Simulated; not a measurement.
# CsSc2: one candidate structure, part 2 of 2

Where does CsSc2 go from the start given, AlB2 type (P6/mmm, No. 191)?

DFT PBE, scalar-relativistic, plane waves, PAW. Earlier steps stand in the parts before.

## (4) A loose first relaxation

File input.yaml:

```yaml
crystal:
  lattice:
    - [6.1065546789, 0.0, 0.0]
    - [-3.0532773395, 5.2884314816, 0.0]
    - [0.0, 0.0, 3.3341715879]
  atoms:
    - { symbol: Cs, position: [0.0, 0.0, 0.0] }
    - { symbol: Sc, position: [0.3333333333, 0.6666666667, 0.5] }
    - { symbol: Sc, position: [0.6666666667, 0.3333333333, 0.5] }
basis:
  ecutwfc: 420
kpoints:
  mp_grid: { grid: [3, 3, 6] }
hamiltonian:
  xc: pbe
scf:
  occupations: { method: gaussian, width: 0.1 }
  lower_state_search: "off"
output:
  forces: true
  stress: true
  eigenvalues: true
relax:
  adjacent_minimum: "off"
  f_tol: 0.04
  max_steps: 70
  cell: { stress_tol: 0.4 }
```

Command:

```sh
> dft run input.yaml --threads 1 --pin off --max-ram 2560MiB --backend cpu --events-out ev --progress --plain --runs-dir out
```

The program printed, shortened:

```text
Warning: RAYON_NUM_THREADS=1 ignored (pool sized by the plan → 1); use --threads N
[...]
Pseudopotentials: kind: paw
Pseudopotential: Cs, paw, valence charge 9, recommended cutoff 420 eV (normal), Cs.paw
Pseudopotential: Sc, paw, valence charge 11, recommended cutoff 420 eV (normal), Sc.paw
Functional definition: PBE
[...]
Crystal: 3 atoms, lattice volume = 107.674 Å³
Basis set: ecut = 420 eV, 2117 PW (Γ), exchange–correlation on 90×90×48 points (8 copies of the dense FFT grid, shifted against one another)
Bands: 20, of which v1, the nominal top of the filled ones, is band 16 counted from 1 (15 counted from 0)
Symmetry: 24 space group operations
Space group: P6/mmm (ITA 191), of the structure as read, at distance tolerance 4.8e-5 Å
k-points: 12 of 54
[...]
SCF iter   1: F=—  HF=-9939.540340 eV  |F-HF|=—  |Δ(HF+E_count)|=         —  Δρ=3.16e-3  dr2=1.44e-2  ethr=1.77e-3  ⟨swp⟩=5.1  Hψ=1101  notcnv=0
[...]
  P = ⅓ Tr σ = -0.2408 GPa (-2.408 kbar)
--- Band table (eV; the first three rows and the last of 12) ---
  k-point 0: bands = ["-42.9351", "-42.9234", "-21.5696", "-21.5696", "-21.5022", "-21.5022", "-21.4549", "-21.4432", "-15.4100", "-2.3313", "-2.3313", "-0.5650", "3.6001", "6.9658", "6.9771", "6.9771", "7.2033", "8.2580", "8.2580", "9.0789"]
[...]
--- Relaxed structure (2 steps of the walk, 2 accepted, 1 SCFs on fresh bases) ---
  F+E_penalty+E_count = -9939.54429297 eV   max|allowed force component| = 3.701e-17 eV/Å   (the final SCF, on the basis selected at the relaxed cell)
  cell:  # Å, volume = 106.5305 Å³
    - [6.063549194776354, 2.866417050565041e-11, 3.2961359270295344e-34]
    - [-3.031774597413001, 5.251187639758668, 2.633738207142598e-34]
    - [1.7996862937421969e-34, 2.6995294406132953e-34, 3.3457194027191477]
  atoms:
    - { symbol: Cs, position: [-3.13500342280088e-35, -3.641779138290375e-35, 1.0295115178936058e-84] }
    - { symbol: Sc, position: [0.3333333333333333, 0.6666666666666666, 0.5] }
    - { symbol: Sc, position: [0.6666666666666665, 0.3333333333333333, 0.5] }
```

It took 4.9 s on 1 thread of Arm Neoverse V2, shared host; peak memory 0.37 GiB.

Step by step:

| step | energy from step 1 (eV/cell) | largest force component (eV/Å) | pressure (GPa) | volume (Å³) |
| --- | --- | --- | --- | --- |
| 1 | 0.0000 | 0.0000 | -0.38 | 107.67 |
| 2 | -0.0054 | 0.0000 | -0.24 | 106.53 |
| 3 | -0.0053 | 0.0000 | -0.24 | 106.53 |

Step 1 is the start. Step 3 repeats the geometry before it on a plane-wave basis chosen anew for that cell, so its energy need not be comparable with the rows above.

|  | before | after | change |
| --- | --- | --- | --- |
| a (Å) | 6.107 | 6.064 | -0.7 % |
| b (Å) | 6.107 | 6.064 | -0.7 % |
| c (Å) | 3.334 | 3.346 | +0.3 % |
| volume (Å³/atom) | 35.89 | 35.51 | -1.1 % |
| shortest distance (Å) | 3.334 | 3.346 | +0.3 % |
| space group (0.01 Å) | P6/mmm | P6/mmm | same |

Forces and stress were held to the start's 24 operations: a distortion of lower symmetry was not tested.

## (5) The relaxation

File input.yaml:

```yaml
crystal:
  lattice:
    - [6.0635491948, 0.0, 0.0]
    - [-3.0317745974, 5.2511876398, 0.0]
    - [0.0, 0.0, 3.3457194027]
  atoms:
    - { symbol: Cs, position: [0.0, 0.0, 0.0] }
    - { symbol: Sc, position: [0.3333333333, 0.6666666667, 0.5] }
    - { symbol: Sc, position: [0.6666666667, 0.3333333333, 0.5] }
basis:
  ecutwfc: 420
kpoints:
  mp_grid: { grid: [12, 12, 14] }
hamiltonian:
  xc: pbe
scf:
  occupations: { method: gaussian, width: 0.1 }
output:
  forces: true
  stress: true
  eigenvalues: true
relax:
  adjacent_minimum: "off"
  f_tol: 0.01
  max_steps: 80
  cell: { stress_tol: 0.05 }
```

Command:

```sh
> dft run input.yaml --threads 1 --pin off --max-ram 2560MiB --backend cpu --events-out ev --progress --plain --runs-dir out
```

The program printed, shortened:

```text
Warning: RAYON_NUM_THREADS=1 ignored (pool sized by the plan → 1); use --threads N
[...]
[... 4 set-up lines as earlier in the session ...]
[...]
Crystal: 3 atoms, lattice volume = 106.530 Å³
Basis set: ecut = 420 eV, 2105 PW (Γ), exchange–correlation on 90×90×48 points (8 copies of the dense FFT grid, shifted against one another)
Bands: 20, of which v1, the nominal top of the filled ones, is band 16 counted from 1 (15 counted from 0)
[... 1 set-up line as earlier in the session ...]
Space group: P6/mmm (ITA 191), of the structure as read, at distance tolerance 4.7e-5 Å
k-points: 152 of 2016
[...]
SCF iter   1: F=—  HF=-9939.535527 eV  |F-HF|=—  |Δ(HF+E_count)|=         —  Δρ=2.92e-3  dr2=1.08e-2  ethr=1.77e-3  ⟨swp⟩=5.1  Hψ=13923  notcnv=0
[...]
       -0.022002       0.000000       0.000000
        0.000000      -0.022002       0.000000
        0.000000       0.000000       0.021803
  P = ⅓ Tr σ = -0.0074 GPa (-0.074 kbar)
--- Band table (eV; the first three rows and the last of 152) ---
  k-point 0: bands = ["-42.9351", "-42.9233", "-21.5707", "-21.5707", "-21.5031", "-21.5031", "-21.4544", "-21.4426", "-15.3875", "-2.3123", "-2.3123", "-0.5542", "3.5976", "6.9701", "6.9760", "6.9760", "7.2025", "8.2561", "8.2561", "9.0795"]
[...]
--- Relaxed structure (2 steps of the walk, 2 accepted, 1 SCFs on fresh bases) ---
  F+E_penalty+E_count = -9939.53523975 eV   max|allowed force component| = 1.542e-17 eV/Å   (the final SCF, on the basis selected at the relaxed cell)
  cell:  # Å, volume = 106.5180 Å³
    - [6.060984132864357, 0.0, 0.0]
    - [-3.0304920664321786, 5.24896623099493, 0.0]
    - [0.0, 0.0, 3.3481598301952338]
  atoms:
    - { symbol: Cs, position: [7.482486824564443e-37, 4.584510391971501e-36, 0.0] }
    - { symbol: Sc, position: [0.33333333333333337, 0.6666666666666667, 0.5] }
    - { symbol: Sc, position: [0.6666666666666667, 0.33333333333333337, 0.5] }
```

Run time: 47 s. Hardware: 1 thread of Arm Neoverse V2, shared host; peak memory 0.58 GiB.

Step by step:

```csv
step,energy from step 1 (eV/cell),largest force component (eV/Å),pressure (GPa),volume (Å³)
1,0.0000,0.0000,0.00,106.53
2,0.0000,0.0000,-0.01,106.52
3,0.0000,0.0000,-0.01,106.52
```

Step 1 is the start. Step 3 repeats the geometry before it on a plane-wave basis chosen anew for that cell, so its energy need not be comparable with the rows above.

|  | before | after | change |
| --- | --- | --- | --- |
| a (Å) | 6.064 | 6.061 | 0.0 % |
| b (Å) | 6.064 | 6.061 | 0.0 % |
| c (Å) | 3.346 | 3.348 | +0.1 % |
| volume (Å³/atom) | 35.51 | 35.51 | 0.0 % |
| shortest distance (Å) | 3.346 | 3.348 | +0.1 % |
| space group (0.01 Å) | P6/mmm | P6/mmm | same |

Forces and stress were held to the start's 24 operations: a distortion of lower symmetry was not tested.

## (6) Variant: ecutwfc 40.4 Ry, accuracy medium

File input.yaml:

```yaml
crystal:
  lattice:
    - [6.0609841329, 0.0, 0.0]
    - [-3.0304920664, 5.248966231, 0.0]
    - [0.0, 0.0, 3.3481598302]
  atoms:
    - { symbol: Cs, position: [0.0, 0.0, 0.0] }
    - { symbol: Sc, position: [0.3333333333, 0.6666666667, 0.5] }
    - { symbol: Sc, position: [0.6666666667, 0.3333333333, 0.5] }
basis:
  ecutwfc: "40.4 Ry"
kpoints:
  mp_grid: { grid: [12, 12, 14] }
hamiltonian:
  xc: pbe
scf:
  occupations: { method: gaussian, width: 0.1 }
output:
  forces: true
  eigenvalues: true
  stress: true
accuracy: medium
```

Command:

```sh
> dft run input.yaml --threads 1 --pin off --max-ram 2560MiB --backend cpu --events-out ev --progress --plain --runs-dir out
```

The program printed, shortened:

```text
Warning: RAYON_NUM_THREADS=1 ignored (pool sized by the plan → 1); use --threads N
[...]
[... 4 set-up lines as earlier in the session ...]
[...]
Crystal: 3 atoms, lattice volume = 106.518 Å³
Basis set: ecut = 549.6700021689576 eV, 3115 PW (Γ), exchange–correlation on 96×96×54 points (8 copies of the dense FFT grid, shifted against one another)
Bands: 20, of which v1, the nominal top of the filled ones, is band 16 counted from 1 (15 counted from 0)
[... 2 set-up lines as earlier in the session ...]
k-points: 152 of 2016
[...]
SCF iter   1: F=—  HF=-9939.537375 eV  |F-HF|=—  |Δ(HF+E_count)|=         —  Δρ=2.95e-3  dr2=1.07e-2  ethr=1.77e-3  ⟨swp⟩=5.1  Hψ=13960  notcnv=0
[...]
SCF iter   7: F=-9939.537191 eV  HF=-9939.537191 eV  |F-HF|=2.87e-9  |Δ(HF+E_count)|=   2.05e-8  Δρ=2.69e-6  dr2=9.10e-9  ethr=3.23e-10  ⟨swp⟩=5.5  Hψ=12501  notcnv=0
[...]
SCF converged after 7 iterations
Free energy (F): -9939.537191 eV
[...]
E sigma→0 (E₀):  -9939.519443 eV
Entropy (-TS):   -0.035497 eV (-11.832 meV/atom)
Fermi energy:    7.387989 eV
[...]
--- Forces (eV/Å), atoms counted from 1 ---
  atom   1  Cs    -0.00000000    -0.00000000     0.00000000
  atom   2  Sc     0.00000000    -0.00000000     0.00000000
  atom   3  Sc     0.00000000     0.00000000     0.00000000
[...]
--- Stress (GPa, compression-positive) ---
       -0.021148      -0.000000       0.000000
       -0.000000      -0.021148       0.000000
        0.000000       0.000000       0.023232
  P = ⅓ Tr σ = -0.0064 GPa (-0.064 kbar)
--- Band table (eV; the first three rows and the last of 152) ---
  k-point 0: bands = ["-42.9358", "-42.9240", "-21.5709", "-21.5709", "-21.5033", "-21.5033", "-21.4546", "-21.4428", "-15.3875", "-2.3123", "-2.3123", "-0.5543", "3.5975", "6.9701", "6.9760", "6.9760", "7.2026", "8.2561", "8.2561", "9.0795"]
[...]
```

It took 22 s on 1 thread of Arm Neoverse V2, shared host; peak memory 0.65 GiB.

| run | ending | energy change | pressure (GPa) | gap (eV) | force (eV/Å) | cycles | time |
| --- | --- | --- | --- | --- | --- | --- | --- |
| step 5 | converged | 0 | 0.0 | 0.00 | 0.00 | - | 47 s |
| variant | converged | -0.7 meV/atom | 0.0 | 0.00 | 0.00 | 7 | 22 s |

Changing the cutoff and accuracy level moves the energy by -0.7 meV/atom.

## (7) Results

This closing draws on all 2 parts. Changes of volume or cell count from the first structure of part 1.

Formation energies count from the elements, computed with the same settings in runs not shown here.

```
                          quantity                                                                       value
                              cell  a = 6.061 Å, b = 6.061 Å, c = 3.348 Å, α = 90.00°, β = 90.00°, γ = 120.00°
                       space group                                                            P6/mmm (No. 191)
                            volume                                                               35.51 Å³/atom
                   gap on the mesh                                                                none (metal)
formation energy from the elements                                                              +0.956 eV/atom
```

In words: The space group stayed P6/mmm, and from the first guess the volume went from 26.28 to 35.51 Å³/atom. The formation energy of +0.96 eV/atom is positive, so the elements lie lower than this structure; another structure of the compound can lie lower.
